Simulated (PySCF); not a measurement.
# CH₁₀GeSi₂: core binding energies at several levels of theory, part 2 of 3

PySCF 2.14.0. Atoms count from 0. Earlier steps stand in the parts before.

### Step 6. X-ray photoelectron lines: PBE, X2C

Job settings and geometry (Å):

```
{"job": {"kind": "xps", "xc": "PBE"}, "charge": 0, "multiplicity": 1}
Si    -1.713335     0.300069     0.769715
C     -0.618718    -0.830086    -0.262359
Si     1.036772    -0.089625    -0.785250
Ge     2.333597     0.553751     1.112242
H     -2.008675     1.561832     0.023794
H     -3.006236    -0.370992     1.107472
H     -1.018776     0.659762     2.044818
H     -1.169321    -1.131597    -1.170144
H     -0.424071    -1.750560     0.314853
H      0.806337     1.117095    -1.640738
H      1.817605    -1.080877    -1.591549
H      2.266912    -0.534043     2.203442
H      1.815004     1.871137     1.719756
H      3.810174     0.753398     0.723996
```

Level: delta-SCF UKS PBE, pcX-2 on the ionised atom, pcseg-1 elsewhere, spin-free X2C.

Standard output:

```text
ground state, core basis on atom 0 (Si), 169 functions
  cycle   1  E = -2717.53341166  |g| = 4.21e-01
  cycle   2  E = -2717.44933490  |g| = 6.71e-01
  cycle   3  E = -2717.57854016  |g| = 8.15e-02
  cycle   4  E = -2717.58077338  |g| = 1.51e-02
  cycle   5  E = -2717.58085834  |g| = 5.70e-03
  cycle   6  E = -2717.58087042  |g| = 1.13e-03
  cycle   7  E = -2717.58087307  |g| = 2.33e-04
  E(ground) = -2717.58505877 Eh
hole in Si 1s of atom 0
  cycle   1  E = -2648.75784182  |g| = 4.42e+00
  cycle   2  E = -2647.91232867  |g| = 2.60e+00
  cycle   3  E = -2648.98923586  |g| = 1.06e+00
  cycle   4  E = -2649.76531378  |g| = 3.50e-01
  cycle   5  E = -2649.83187210  |g| = 1.56e-01
  cycle   6  E = -2649.84472804  |g| = 5.82e-02
  cycle   7  E = -2649.84647652  |g| = 1.64e-02
  cycle   8  E = -2649.84667774  |g| = 4.13e-03
  cycle   9  E = -2649.84668849  |g| = 7.01e-04
  cycle  10  E = -2649.84668825  |g| = 1.61e-04
  E(ion) = -2649.85087749 Eh   <S^2> = 0.7515   hole on atom = 1.000   binding energy = 1843.141 eV
hole in Si 2p of atom 0
  cycle   1  E = -2713.34424746  |g| = 1.23e+00
  cycle   2  E = -2713.04998602  |g| = 1.25e+00
  cycle   3  E = -2713.63192626  |g| = 2.41e-01
  cycle   4  E = -2713.67152777  |g| = 8.68e-02
  cycle   5  E = -2713.67591945  |g| = 3.72e-02
  cycle   6  E = -2713.67683556  |g| = 9.23e-03
  cycle   7  E = -2713.67688637  |g| = 1.69e-03
  cycle   8  E = -2713.67688867  |g| = 5.42e-04
  cycle   9  E = -2713.67688740  |g| = 1.15e-04
  E(ion) = -2713.68110161 Eh   <S^2> = 0.7518   hole on atom = 1.002   binding energy = 106.232 eV
  2p3/2 = 106.026 eV   2p1/2 = 106.649 eV
ground state, core basis on atom 1 (C), 158 functions
  cycle   1  E = -2717.51469469  |g| = 7.35e-02
  cycle   2  E = -2717.51455094  |g| = 3.01e-02
  cycle   3  E = -2717.51443735  |g| = 3.71e-02
  cycle   4  E = -2717.51482676  |g| = 5.28e-03
  cycle   5  E = -2717.51483601  |g| = 3.96e-04
  E(ground) = -2717.51868523 Eh
hole in C 1s of atom 1
  cycle   1  E = -2706.30344401  |g| = 1.53e+00
  cycle   2  E = -2705.10977994  |g| = 2.12e+00
  cycle   3  E = -2706.82207352  |g| = 3.58e-01
  cycle   4  E = -2706.87608019  |g| = 1.29e-01
  cycle   5  E = -2706.88639550  |g| = 3.35e-02
  cycle   6  E = -2706.88719993  |g| = 4.65e-03
  cycle   7  E = -2706.88721349  |g| = 1.59e-03
  cycle   8  E = -2706.88721418  |g| = 3.70e-04
  E(ion) = -2706.89115555 Eh   <S^2> = 0.7612   hole on atom = 1.000   binding energy = 289.190 eV
ground state, core basis on atom 2 (Si), 169 functions
  cycle   1  E = -2717.57999314  |g| = 2.67e-01
  cycle   2  E = -2717.57994506  |g| = 4.45e-02
  cycle   3  E = -2717.57971161  |g| = 4.65e-02
  cycle   4  E = -2717.58016309  |g| = 1.24e-02
  cycle   5  E = -2717.58020335  |g| = 2.01e-03
  cycle   6  E = -2717.58020577  |g| = 1.71e-04
  E(ground) = -2717.58434001 Eh
hole in Si 1s of atom 2
  cycle   1  E = -2648.75219196  |g| = 4.42e+00
  cycle   2  E = -2648.37761139  |g| = 2.45e+00
  cycle   3  E = -2649.11713214  |g| = 9.92e-01
  cycle   4  E = -2649.74785555  |g| = 3.94e-01
  cycle   5  E = -2649.85645389  |g| = 4.33e-02
  cycle   6  E = -2649.85692863  |g| = 2.42e-02
  cycle   7  E = -2649.85723865  |g| = 9.06e-03
  cycle   8  E = -2649.85728576  |g| = 1.82e-03
  cycle   9  E = -2649.85729004  |g| = 6.06e-04
  cycle  10  E = -2649.85728886  |g| = 7.47e-05
  E(ion) = -2649.86140239 Eh   <S^2> = 0.7515   hole on atom = 1.000   binding energy = 1842.835 eV
hole in Si 2p of atom 2
  cycle   1  E = -2713.33868204  |g| = 1.24e+00
  cycle   2  E = -2712.89290718  |g| = 1.36e+00
  cycle   3  E = -2713.61723609  |g| = 2.94e-01
  cycle   4  E = -2713.67969258  |g| = 1.01e-01
  cycle   5  E = -2713.68649227  |g| = 2.51e-02
  cycle   6  E = -2713.68685873  |g| = 7.09e-03
  cycle   7  E = -2713.68688658  |g| = 1.21e-03
  cycle   8  E = -2713.68688512  |g| = 3.77e-04
  E(ion) = -2713.69099522 Eh   <S^2> = 0.7522   hole on atom = 1.002   binding energy = 105.943 eV
  2p3/2 = 105.721 eV   2p1/2 = 106.344 eV
```

Run time: 33 s. Hardware: 1 thread of Arm Neoverse N1, shared host; peak memory 0.59 GiB.

Binding energies by hole, beside the orbital energy of the ground state; the difference holds orbital relaxation and, for a density functional, its self-interaction error:

```
       hole  stands for                   environment  ΔSCF (eV; 2p as the shell's mean)  −ε (eV)   ⟨S²⟩
Si1s on Si0         Si0      silicon bonded to C, 3 H                            1843.14   1783.4  0.751
Si2p on Si0         Si0      silicon bonded to C, 3 H                             106.23     94.0  0.752
  C1s on C1          C1        sp3 CH2 bonded to 2 Si                             289.19    269.2  0.761
Si1s on Si2         Si2  silicon bonded to C, Ge, 2 H                            1842.83   1783.6  0.752
Si2p on Si2         Si2  silicon bonded to C, Ge, 2 H                             105.93     94.2  0.752
```

With the spin-orbit splitting: Si0 2p3/2 106.03, 2p1/2 106.65 eV; Si2 2p3/2 105.72, 2p1/2 106.34 eV. The table gives each 2p level as the mean over the whole 2p shell (two parts 2p3/2, one part 2p1/2), which differs a little from the single hole in the log.

### Step 7. Core holes by ΔSCF: HF, X2C

Settings changed since step 6:

```diff
@@ -1,2 +1,2 @@
-{"job": {"kind": "xps", "xc": "PBE"}, "charge": 0, "multiplicity": 1}
+{"job": {"kind": "xps", "xc": "HF"}, "charge": 0, "multiplicity": 1}
 Si    -1.713335     0.300069     0.769715
```

Method: delta-SCF UKS HF, pcX-2 on the ionised atom, pcseg-1 elsewhere, spin-free X2C.

Standard output:

```text
ground state, core basis on atom 0 (Si), 169 functions
  cycle   1  E = -2714.97116132  |g| = 3.11e-01
  cycle   2  E = -2715.01860251  |g| = 8.81e-02
  cycle   3  E = -2715.02271994  |g| = 2.78e-02
  cycle   4  E = -2715.02301898  |g| = 5.48e-03
  cycle   5  E = -2715.02303324  |g| = 1.67e-03
  cycle   6  E = -2715.02303476  |g| = 4.34e-04
  E(ground) = -2715.02303476 Eh
hole in Si 1s of atom 0
  cycle   1  E = -2646.08121577  |g| = 4.32e+00
  cycle   2  E = -2647.03404070  |g| = 1.00e+00
  cycle   3  E = -2647.13149237  |g| = 8.01e-02
  cycle   4  E = -2647.13333595  |g| = 1.55e-02
  cycle   5  E = -2647.13348939  |g| = 5.30e-03
  cycle   6  E = -2647.13352859  |g| = 2.71e-03
  cycle   7  E = -2647.13354232  |g| = 1.52e-03
  cycle   8  E = -2647.13354915  |g| = 6.52e-04
  cycle   9  E = -2647.13355057  |g| = 1.84e-04
  E(ion) = -2647.13355057 Eh   <S^2> = 0.7550   hole on atom = 1.000   binding energy = 1847.367 eV
hole in Si 2p of atom 0
  cycle   1  E = -2710.79311472  |g| = 1.20e+00
  cycle   2  E = -2711.08518556  |g| = 3.93e-01
  cycle   3  E = -2711.11355000  |g| = 2.87e-02
  cycle   4  E = -2711.11410666  |g| = 1.07e-02
  cycle   5  E = -2711.11424412  |g| = 5.55e-03
  cycle   6  E = -2711.11430893  |g| = 2.79e-03
  cycle   7  E = -2711.11432699  |g| = 1.37e-03
  cycle   8  E = -2711.11433195  |g| = 4.88e-04
  E(ion) = -2711.11433195 Eh   <S^2> = 0.7605   hole on atom = 1.002   binding energy = 106.361 eV
  2p3/2 = 106.167 eV   2p1/2 = 106.762 eV
ground state, core basis on atom 1 (C), 158 functions
  cycle   1  E = -2714.95731992  |g| = 2.74e-02
  cycle   2  E = -2714.95742267  |g| = 4.29e-03
  cycle   3  E = -2714.95742886  |g| = 1.71e-03
  cycle   4  E = -2714.95742984  |g| = 4.06e-04
  E(ground) = -2714.95742984 Eh
hole in C 1s of atom 1
  cycle   1  E = -2703.73344535  |g| = 1.50e+00
  cycle   2  E = -2704.07527796  |g| = 8.23e-01
  cycle   3  E = -2704.30672504  |g| = 1.07e-01
  cycle   4  E = -2704.31166221  |g| = 1.99e-02
  cycle   5  E = -2704.31225167  |g| = 1.15e-02
  cycle   6  E = -2704.31257610  |g| = 3.92e-03
  cycle   7  E = -2704.31261462  |g| = 9.60e-04
  cycle   8  E = -2704.31261632  |g| = 3.28e-04
  E(ion) = -2704.31261632 Eh   <S^2> = 0.7851   hole on atom = 1.000   binding energy = 289.660 eV
ground state, core basis on atom 2 (Si), 169 functions
  cycle   1  E = -2715.02235349  |g| = 7.23e-02
  cycle   2  E = -2715.02253443  |g| = 8.17e-03
  cycle   3  E = -2715.02254733  |g| = 3.19e-03
  cycle   4  E = -2715.02255033  |g| = 7.06e-04
  cycle   5  E = -2715.02255060  |g| = 1.71e-04
  E(ground) = -2715.02255060 Eh
hole in Si 1s of atom 2
  cycle   1  E = -2646.07703701  |g| = 4.32e+00
  cycle   2  E = -2647.02378599  |g| = 1.03e+00
  cycle   3  E = -2647.14336646  |g| = 9.79e-02
  cycle   4  E = -2647.14685842  |g| = 2.05e-02
  cycle   5  E = -2647.14711309  |g| = 5.20e-03
  cycle   6  E = -2647.14715665  |g| = 2.59e-03
  cycle   7  E = -2647.14716933  |g| = 1.55e-03
  cycle   8  E = -2647.14717648  |g| = 7.02e-04
  cycle   9  E = -2647.14717825  |g| = 2.00e-04
  E(ion) = -2647.14717825 Eh   <S^2> = 0.7553   hole on atom = 1.000   binding energy = 1846.983 eV
hole in Si 2p of atom 2
  cycle   1  E = -2710.78859271  |g| = 1.21e+00
  cycle   2  E = -2711.08259665  |g| = 4.26e-01
  cycle   3  E = -2711.12462083  |g| = 3.21e-02
  cycle   4  E = -2711.12541186  |g| = 1.22e-02
  cycle   5  E = -2711.12559338  |g| = 5.72e-03
  cycle   6  E = -2711.12567323  |g| = 2.80e-03
  cycle   7  E = -2711.12569385  |g| = 1.41e-03
  cycle   8  E = -2711.12569964  |g| = 4.97e-04
  E(ion) = -2711.12569964 Eh   <S^2> = 0.7639   hole on atom = 1.002   binding energy = 106.039 eV
  2p3/2 = 105.833 eV   2p1/2 = 106.427 eV
```

Wall time 45 s (1 thread of Arm Neoverse N1, shared host); peak memory 0.63 GiB.

The holes in one table. −ε is the ground-state orbital energy:

```
       hole  stands for                   environment  ΔSCF (eV; 2p as the shell's mean)  −ε (eV)   ⟨S²⟩
Si1s on Si0         Si0      silicon bonded to C, 3 H                            1847.37   1876.0  0.755
Si2p on Si0         Si0      silicon bonded to C, 3 H                             106.37    115.1  0.760
  C1s on C1          C1        sp3 CH2 bonded to 2 Si                             289.66    305.4  0.785
Si1s on Si2         Si2  silicon bonded to C, Ge, 2 H                            1846.98   1876.1  0.755
Si2p on Si2         Si2  silicon bonded to C, Ge, 2 H                             106.03    115.2  0.764
```

With the spin-orbit splitting: Si0 2p3/2 106.17, 2p1/2 106.76 eV; Si2 2p3/2 105.83, 2p1/2 106.43 eV. The table gives each 2p level as the mean over the whole 2p shell (two parts 2p3/2, one part 2p1/2), which differs a little from the single hole in the log.

### Step 8. Core holes by ΔSCF: SCAN, X2C

Settings changed since step 7:

```diff
@@ -1,2 +1,2 @@
-{"job": {"kind": "xps", "xc": "HF"}, "charge": 0, "multiplicity": 1}
+{"job": {"kind": "xps", "basis": "pcX-1"}, "charge": 0, "multiplicity": 1}
 Si    -1.713335     0.300069     0.769715
```

Level: delta-SCF UKS SCAN, pcX-1 on the ionised atom, pcseg-1 elsewhere, spin-free X2C.

Standard output:

```text
ground state, core basis on atom 0 (Si), 149 functions
  cycle   1  E = -2718.17091377  |g| = 4.14e-01
  cycle   2  E = -2718.11751294  |g| = 5.75e-01
  cycle   3  E = -2718.21490685  |g| = 5.83e-02
  cycle   4  E = -2718.21617013  |g| = 1.52e-02
  cycle   5  E = -2718.21625619  |g| = 4.33e-03
  cycle   6  E = -2718.21626143  |g| = 8.70e-04
  cycle   7  E = -2718.21626218  |g| = 2.61e-04
  E(ground) = -2718.36975821 Eh
hole in Si 1s of atom 0
  cycle   1  E = -2649.29082176  |g| = 4.35e+00
  cycle   2  E = -2649.54972591  |g| = 2.03e+00
  cycle   3  E = -2650.13198693  |g| = 5.91e-01
  cycle   4  E = -2650.32364008  |g| = 1.90e-01
  cycle   5  E = -2650.34721659  |g| = 4.77e-02
  cycle   6  E = -2650.34819925  |g| = 2.86e-02
  cycle   7  E = -2650.34867983  |g| = 7.16e-03
  cycle   8  E = -2650.34871187  |g| = 2.14e-03
  cycle   9  E = -2650.34871727  |g| = 3.45e-04
  E(ion) = -2650.51085118 Eh   <S^2> = 0.7523   hole on atom = 1.000   binding energy = 1846.535 eV
hole in Si 2p of atom 0
  cycle   1  E = -2713.94667178  |g| = 1.23e+00
  cycle   2  E = -2713.90069043  |g| = 9.99e-01
  cycle   3  E = -2714.24794288  |g| = 1.71e-01
  cycle   4  E = -2714.26636245  |g| = 6.12e-02
  cycle   5  E = -2714.26852976  |g| = 2.69e-02
  cycle   6  E = -2714.26899511  |g| = 5.87e-03
  cycle   7  E = -2714.26901325  |g| = 2.01e-03
  cycle   8  E = -2714.26901744  |g| = 2.76e-04
  E(ion) = -2714.43437898 Eh   <S^2> = 0.7520   hole on atom = 1.002   binding energy = 107.087 eV
  2p3/2 = 106.879 eV   2p1/2 = 107.499 eV
ground state, core basis on atom 1 (C), 137 functions
  cycle   1  E = -2718.11743243  |g| = 4.54e-02
  cycle   2  E = -2718.11723204  |g| = 5.15e-02
  cycle   3  E = -2718.11795074  |g| = 1.01e-02
  cycle   4  E = -2718.11798006  |g| = 2.90e-03
  cycle   5  E = -2718.11798246  |g| = 4.21e-04
  E(ground) = -2718.31339656 Eh
hole in C 1s of atom 1
  cycle   1  E = -2706.87643425  |g| = 1.51e+00
  cycle   2  E = -2706.09380924  |g| = 1.84e+00
  cycle   3  E = -2707.40634883  |g| = 3.49e-01
  cycle   4  E = -2707.45823814  |g| = 8.34e-02
  cycle   5  E = -2707.46215179  |g| = 2.68e-02
  cycle   6  E = -2707.46268607  |g| = 3.91e-03
  cycle   7  E = -2707.46270194  |g| = 1.65e-03
  cycle   8  E = -2707.46270526  |g| = 7.83e-04
  cycle   9  E = -2707.46270450  |g| = 2.99e-04
  E(ion) = -2707.65657957 Eh   <S^2> = 0.7681   hole on atom = 1.000   binding energy = 289.987 eV
ground state, core basis on atom 2 (Si), 149 functions
  cycle   1  E = -2718.21536503  |g| = 1.83e-01
  cycle   2  E = -2718.21495357  |g| = 5.78e-02
  cycle   3  E = -2718.21454797  |g| = 6.54e-02
  cycle   4  E = -2718.21578388  |g| = 5.97e-03
  cycle   5  E = -2718.21579013  |g| = 6.79e-04
  cycle   6  E = -2718.21579035  |g| = 1.44e-04
  E(ground) = -2718.36899873 Eh
hole in Si 1s of atom 2
  cycle   1  E = -2649.28602566  |g| = 4.35e+00
  cycle   2  E = -2649.35467725  |g| = 2.12e+00
  cycle   3  E = -2649.95043470  |g| = 7.54e-01
  cycle   4  E = -2650.31414486  |g| = 2.50e-01
  cycle   5  E = -2650.35982075  |g| = 2.74e-02
  cycle   6  E = -2650.36016422  |g| = 9.48e-03
  cycle   7  E = -2650.36019992  |g| = 7.11e-03
  cycle   8  E = -2650.36023124  |g| = 1.62e-03
  cycle   9  E = -2650.36023083  |g| = 2.59e-04
  E(ion) = -2650.52195377 Eh   <S^2> = 0.7524   hole on atom = 1.000   binding energy = 1846.212 eV
hole in Si 2p of atom 2
  cycle   1  E = -2713.94190163  |g| = 1.23e+00
  cycle   2  E = -2713.74483771  |g| = 1.13e+00
  cycle   3  E = -2714.23653534  |g| = 2.36e-01
  cycle   4  E = -2714.27735973  |g| = 6.79e-02
  cycle   5  E = -2714.28059076  |g| = 1.35e-02
  cycle   6  E = -2714.28067669  |g| = 7.82e-03
  cycle   7  E = -2714.28071076  |g| = 1.19e-03
  cycle   8  E = -2714.28071037  |g| = 2.83e-04
  E(ion) = -2714.44591232 Eh   <S^2> = 0.7524   hole on atom = 1.002   binding energy = 106.753 eV
  2p3/2 = 106.541 eV   2p1/2 = 107.162 eV
```

Run time: 40 s. Hardware: 1 thread of Arm Neoverse N1, shared host; peak memory 0.53 GiB.

The holes in one table. −ε is the ground-state orbital energy:

```
       hole  stands for                   environment  ΔSCF (eV; 2p as the shell's mean)  −ε (eV)   ⟨S²⟩
Si1s on Si0         Si0      silicon bonded to C, 3 H                            1846.53   1793.4  0.752
Si2p on Si0         Si0      silicon bonded to C, 3 H                             107.09     96.2  0.752
  C1s on C1          C1        sp3 CH2 bonded to 2 Si                             289.99    273.5  0.768
Si1s on Si2         Si2  silicon bonded to C, Ge, 2 H                            1846.21   1793.5  0.752
Si2p on Si2         Si2  silicon bonded to C, Ge, 2 H                             106.75     96.3  0.752
```

With the spin-orbit splitting: Si0 2p3/2 106.88, 2p1/2 107.50 eV; Si2 2p3/2 106.54, 2p1/2 107.16 eV. The table gives each 2p level as the mean over the whole 2p shell (two parts 2p3/2, one part 2p1/2), which differs a little from the single hole in the log.

### Step 9. X-ray photoelectron lines: SCAN, X2C

Settings changed since step 8:

```diff
@@ -1,2 +1,2 @@
-{"job": {"kind": "xps", "basis": "pcX-1"}, "charge": 0, "multiplicity": 1}
+{"job": {"kind": "xps", "basis": "def2-TZVP"}, "charge": 0, "multiplicity": 1}
 Si    -1.713335     0.300069     0.769715
```

Method: delta-SCF UKS SCAN, def2-TZVP on the ionised atom, pcseg-1 elsewhere, spin-free X2C.

Standard output:

```text
ground state, core basis on atom 0 (Si), 146 functions
  cycle   1  E = -2718.11626928  |g| = 4.18e-01
  cycle   2  E = -2718.06197996  |g| = 5.79e-01
  cycle   3  E = -2718.16077464  |g| = 6.27e-02
  cycle   4  E = -2718.16223713  |g| = 1.46e-02
  cycle   5  E = -2718.16231510  |g| = 4.35e-03
  cycle   6  E = -2718.16232258  |g| = 1.10e-03
  cycle   7  E = -2718.16232364  |g| = 2.55e-04
  E(ground) = -2718.31676258 Eh
hole in Si 1s of atom 0
  cycle   1  E = -2649.21768416  |g| = 2.95e+00
  cycle   2  E = -2649.33993522  |g| = 1.65e+00
  cycle   3  E = -2649.95815058  |g| = 5.13e-01
  cycle   4  E = -2650.14401765  |g| = 1.27e-01
  cycle   5  E = -2650.15424489  |g| = 4.42e-02
  cycle   6  E = -2650.15554553  |g| = 1.43e-02
  cycle   7  E = -2650.15565893  |g| = 4.96e-03
  cycle   8  E = -2650.15566785  |g| = 1.03e-03
  cycle   9  E = -2650.15567637  |g| = 3.70e-04
  E(ion) = -2650.31838973 Eh   <S^2> = 0.7522   hole on atom = 1.000   binding energy = 1850.330 eV
hole in Si 2p of atom 0
  cycle   1  E = -2713.89226744  |g| = 1.18e+00
  cycle   2  E = -2713.81041280  |g| = 9.48e-01
  cycle   3  E = -2714.17872146  |g| = 2.09e-01
  cycle   4  E = -2714.20896964  |g| = 5.70e-02
  cycle   5  E = -2714.21069022  |g| = 2.98e-02
  cycle   6  E = -2714.21126590  |g| = 6.24e-03
  cycle   7  E = -2714.21129258  |g| = 1.49e-03
  cycle   8  E = -2714.21128802  |g| = 4.89e-04
  E(ion) = -2714.37836566 Eh   <S^2> = 0.7519   hole on atom = 1.003   binding energy = 107.169 eV
  2p3/2 = 106.971 eV   2p1/2 = 107.582 eV
ground state, core basis on atom 1 (C), 144 functions
  cycle   1  E = -2718.13762424  |g| = 2.14e-02
  cycle   2  E = -2718.13763741  |g| = 1.87e-02
  cycle   3  E = -2718.13774307  |g| = 4.72e-03
  cycle   4  E = -2718.13775084  |g| = 1.63e-03
  cycle   5  E = -2718.13775179  |g| = 3.15e-04
  E(ground) = -2718.33319311 Eh
hole in C 1s of atom 1
  cycle   1  E = -2706.89422959  |g| = 1.48e+00
  cycle   2  E = -2706.13946810  |g| = 1.70e+00
  cycle   3  E = -2707.38419765  |g| = 4.01e-01
  cycle   4  E = -2707.46143098  |g| = 8.38e-02
  cycle   5  E = -2707.46570676  |g| = 2.92e-02
  cycle   6  E = -2707.46630321  |g| = 3.83e-03
  cycle   7  E = -2707.46631747  |g| = 1.95e-03
  cycle   8  E = -2707.46632220  |g| = 7.66e-04
  cycle   9  E = -2707.46632284  |g| = 3.10e-04
  E(ion) = -2707.66008170 Eh   <S^2> = 0.7669   hole on atom = 1.000   binding energy = 290.430 eV
ground state, core basis on atom 2 (Si), 146 functions
  cycle   1  E = -2718.16254097  |g| = 3.78e-02
  cycle   2  E = -2718.16251724  |g| = 2.72e-02
  cycle   3  E = -2718.16262532  |g| = 9.59e-03
  cycle   4  E = -2718.16265028  |g| = 1.14e-03
  cycle   5  E = -2718.16265337  |g| = 4.71e-04
  E(ground) = -2718.31678369 Eh
hole in Si 1s of atom 2
  cycle   1  E = -2649.21343506  |g| = 2.95e+00
  cycle   2  E = -2649.16839411  |g| = 1.75e+00
  cycle   3  E = -2649.82423930  |g| = 6.49e-01
  cycle   4  E = -2650.14994775  |g| = 1.54e-01
  cycle   5  E = -2650.16776650  |g| = 1.58e-02
  cycle   6  E = -2650.16789023  |g| = 9.13e-03
  cycle   7  E = -2650.16793796  |g| = 4.58e-03
  cycle   8  E = -2650.16794997  |g| = 8.16e-04
  cycle   9  E = -2650.16795090  |g| = 3.75e-04
  E(ion) = -2650.33022546 Eh   <S^2> = 0.7522   hole on atom = 1.000   binding energy = 1850.008 eV
hole in Si 2p of atom 2
  cycle   1  E = -2713.88824296  |g| = 1.19e+00
  cycle   2  E = -2713.63805514  |g| = 1.09e+00
  cycle   3  E = -2714.16084323  |g| = 2.74e-01
  cycle   4  E = -2714.21897987  |g| = 6.09e-02
  cycle   5  E = -2714.22147696  |g| = 1.75e-02
  cycle   6  E = -2714.22166343  |g| = 5.49e-03
  cycle   7  E = -2714.22168219  |g| = 1.08e-03
  cycle   8  E = -2714.22167936  |g| = 3.36e-04
  E(ion) = -2714.38871385 Eh   <S^2> = 0.7519   hole on atom = 1.003   binding energy = 106.888 eV
  2p3/2 = 106.690 eV   2p1/2 = 107.300 eV
```

It took 44 s on 1 thread of Arm Neoverse N1, shared host; peak memory 0.53 GiB.

The holes in one table. −ε is the ground-state orbital energy:

```
       hole  stands for                   environment  ΔSCF (eV; 2p as the shell's mean)  −ε (eV)   ⟨S²⟩
Si1s on Si0         Si0      silicon bonded to C, 3 H                            1850.33   1794.3  0.752
Si2p on Si0         Si0      silicon bonded to C, 3 H                             107.17     96.3  0.752
  C1s on C1          C1        sp3 CH2 bonded to 2 Si                             290.43    273.6  0.767
Si1s on Si2         Si2  silicon bonded to C, Ge, 2 H                            1850.01   1794.4  0.752
Si2p on Si2         Si2  silicon bonded to C, Ge, 2 H                             106.89     96.4  0.752
```

With the spin-orbit splitting: Si0 2p3/2 106.97, 2p1/2 107.58 eV; Si2 2p3/2 106.69, 2p1/2 107.30 eV. The table gives each 2p level as the mean over the whole 2p shell (two parts 2p3/2, one part 2p1/2), which differs a little from the single hole in the log.

(Continued in part 3 of 3.)
